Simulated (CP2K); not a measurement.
# C2H3BFN (SMILES FB1C=NC1): PM3

What is the vertical singlet–triplet gap of C2H3BFN at PM3? 

Program for the calculation: CP2K 2026.2.

3 further runs of the same task are left out: 1 that didn't finish, 2 set aside as unsound or not needed. Runs told in other sessions of the task aren't counted.

### 1 The structure to begin with

C2H3BFN has 8 atoms, charge 0, and is taken as a singlet. As SMILES, `FB1C=NC1`. Geometry: relaxed at PBE0-D4/def2-TZVP.

Bond lengths: F1–B2 1.312 Å, B2–C3 1.553 Å, C3–N4 1.291 Å, B2–C5 1.580 Å, N4–C5 1.510 Å, C3–H6 1.087 Å, C5–H7 1.093 Å, C5–H8 1.090 Å. Some angles: F1–B2–C3 135.6°, F1–B2–C5 135.3°, C3–B2–C5 86.1°, B2–C3–N4 90.7°, C3–N4–C5 99.2°, B2–C5–N4 82.2°, B2–C3–H6 145.8°, N4–C3–H6 122.6°, B2–C5–H7 120.5°, B2–C5–H8 118.9°.

### 2 A single-point energy at PM3

Input file run.inp:

```
&global
  project run
  run_type ENERGY
  print_level MEDIUM
&end global

&force_eval
  method QS
  &dft
    charge 0
    multiplicity 1
    &qs
      method PM3
      eps_default 1.0E-10
      &se
        &coulomb
          cutoff [angstrom] 50
          rc_range [angstrom] 0
        &end coulomb
        &exchange
          cutoff [angstrom] 50
          rc_range [angstrom] 0
        &end exchange
      &end se
    &end qs
    &poisson
      periodic NONE
      poisson_solver ANALYTIC
    &end poisson
    &scf
      scf_guess ATOMIC
      eps_scf 1.0E-06
      max_scf 80
      added_mos 8
      &diagonalization
        algorithm STANDARD
      &end diagonalization
      &mixing
        method DIRECT_P_MIXING
        alpha 0.4
      &end mixing
    &end scf
    &print
      &moments
        periodic F
        reference COM
        max_moment 1
      &end moments
      &mo ON
        energies T
        occupation_numbers T
        ndigits 6
        &each
          qs_scf 0
        &end each
        add_last NUMERIC
      &end mo
      &hirshfeld OFF
      &end hirshfeld
    &end print
  &end dft
  &subsys
    &cell
      abc [angstrom] 18 19.6 19.1
      periodic NONE
    &end cell
    &coord
      F      9.550750     8.448600    11.102300
      B      9.313450     9.151100    10.020100
      C      9.656550    10.584400     9.529700
      N      9.641450    10.184500     8.302700
      C      9.035850     8.815300     8.501600
      H      9.994050    11.576800     9.817800
      H      9.594650     8.023200     7.997700
      H      8.005950     8.806200     8.143600
    &end coord
  &end subsys
&end force_eval
```

Launch:

```bash
OMP_NUM_THREADS=1 cp2k.psmp run.inp > run.out
```

Output:

```text
CP2K| version string:                                       CP2K version 2026.2
[...]
 GLOBAL| Method name                                                        CP2K
[...]
 GLOBAL| Run type                                                         ENERGY
[...]
                             - Atoms:                                          8
[...]
                             - Spherical basis functions:                     23
[...]
 Number of electrons:                                                         26
[...]
     1 P_Mix/Diag. 0.40E+00    0.0     0.84768790       -28.7547738436 -2.88E+01
[...]
    18 DIIS/Diag.  0.18E-06    0.0     0.00000034       -34.6842951904 -2.53E-12
  *** SCF run converged in    18 steps ***
  Core-core repulsion energy [eV]:                           1658.75414115625153
  Core Hamiltonian energy [eV]:                             -1550.31998843356678
  Two-electron integral energy [eV]:                        -2104.48364588744653
  Electronic energy [eV]:                                   -2602.56181137728981
  Total energy [eV]:                                         -943.80767022103851
  Atomic reference energy [eV]:                               942.12342574694640
  Heat of formation [kcal/mol]:                               -38.83960333266827
[...]
 SE_DIPOLE| Moment [Debye]          0.72248302       0.43511884      -0.95654097
 SE_DIPOLE| Derivative [a.u.]       0.00000000       0.00000000       0.00000000
 ENERGY| Total FORCE_EVAL ( QS ) energy [hartree]            -34.684295190435087
[...]
```

Run time: 0.22 s. Hardware: 1 thread of Arm Neoverse V2, shared host.

### 3 The triplet at the same level

Input file calc.inp:

```
&GLOBAL
   PROJECT calc
   RUN_TYPE ENERGY
   PRINT_LEVEL MEDIUM
&END GLOBAL
&FORCE_EVAL
   METHOD QUICKSTEP
   &DFT
      MULTIPLICITY 3
      UKS T
      &QS
         METHOD PM3
         EPS_DEFAULT 1.0E-10
         &SE
            &COULOMB
               CUTOFF [angstrom] 50
               RC_RANGE [angstrom] 0
            &END COULOMB
            &EXCHANGE
               CUTOFF [angstrom] 50
               RC_RANGE [angstrom] 0
            &END EXCHANGE
         &END SE
      &END QS
      &POISSON
         PERIODIC NONE
         POISSON_SOLVER ANALYTIC
      &END POISSON
      &SCF
         SCF_GUESS ATOMIC
         EPS_SCF 1.0E-06
         MAX_SCF 80
         ADDED_MOS 8
         &DIAGONALIZATION
            ALGORITHM STANDARD
         &END DIAGONALIZATION
         &MIXING
            METHOD DIRECT_P_MIXING
            ALPHA 0.4
         &END MIXING
      &END SCF
      &PRINT
         &MOMENTS
            PERIODIC F
            REFERENCE COM
            MAX_MOMENT 1
         &END MOMENTS
         &MO ON
            ENERGIES T
            OCCUPATION_NUMBERS T
            NDIGITS 6
            &EACH
               QS_SCF 0
            &END EACH
            ADD_LAST NUMERIC
         &END MO
         &HIRSHFELD OFF
         &END HIRSHFELD
      &END PRINT
   &END DFT
   &SUBSYS
      &CELL
         ABC 18 19.6 19.1
         PERIODIC NONE
      &END CELL
      &COORD
         F      9.550750     8.448600    11.102300
         B      9.313450     9.151100    10.020100
         C      9.656550    10.584400     9.529700
         N      9.641450    10.184500     8.302700
         C      9.035850     8.815300     8.501600
         H      9.994050    11.576800     9.817800
         H      9.594650     8.023200     7.997700
         H      8.005950     8.806200     8.143600
      &END COORD
   &END SUBSYS
&END FORCE_EVAL
```

Launch:

```bash
OMP_NUM_THREADS=1 cp2k.psmp -i calc.inp -o calc.out
```

Output:

```text
CP2K| version string:                                       CP2K version 2026.2
[...]
 GLOBAL| Method name                                                        CP2K
[...]
 GLOBAL| Run type                                                         ENERGY
[...]
                             - Atoms:                                          8
[...]
                             - Spherical basis functions:                     23
[...]
 Number of electrons:                                                         14
[...]
     1 P_Mix/Diag. 0.40E+00    0.0     0.43997034       -28.7547738436 -2.88E+01
[...]
    38 DIIS/Diag.  0.43E-06    0.0     0.00000083       -34.6054171994 -2.31E-12
  *** SCF run converged in    38 steps ***
  Core-core repulsion energy [eV]:                           1658.75414115625153
  Core Hamiltonian energy [eV]:                             -1546.32923401768380
  Two-electron integral energy [eV]:                        -2108.17239613764878
  Electronic energy [eV]:                                   -2600.41543208650864
  Total energy [eV]:                                         -941.66129093025688
  Atomic reference energy [eV]:                               942.12342574694640
  Heat of formation [kcal/mol]:                                10.65708288941231
[...]
 SE_DIPOLE| Moment [Debye]          0.85786573      -0.03535320       0.87873116
 SE_DIPOLE| Derivative [a.u.]       0.00000000       0.00000000       0.00000000
 ENERGY| Total FORCE_EVAL ( QS ) energy [hartree]            -34.605417199440723
[...]
```

Run time: 0.26 s. Hardware: 1 thread of Arm Neoverse V2, shared host.

### 4 Outcome

Level: PM3.

| quantity | value |
| --- | --- |
| singlet: total energy | -34.68430 Eh |
| singlet: dipole moment | 1.28 D |
| singlet: HOMO energy | -10.11 eV |
| singlet: LUMO energy | -0.64 eV |
| singlet: HOMO–LUMO gap | 9.47 eV |
| singlet: heat of formation | -38.8 kcal/mol |
| triplet: total energy | -34.60542 Eh |
| triplet: dipole moment | 1.23 D |
| triplet: HOMO energy (highest over α and β) | -7.85 eV |
| triplet: LUMO energy (lowest over α and β) | -2.28 eV |
| triplet: heat of formation | 10.7 kcal/mol |
| vertical energy of the triplet above the singlet | 2.146 eV |

In words: At this shape the triplet lies 2.15 eV (207 kJ/mol) above the singlet.
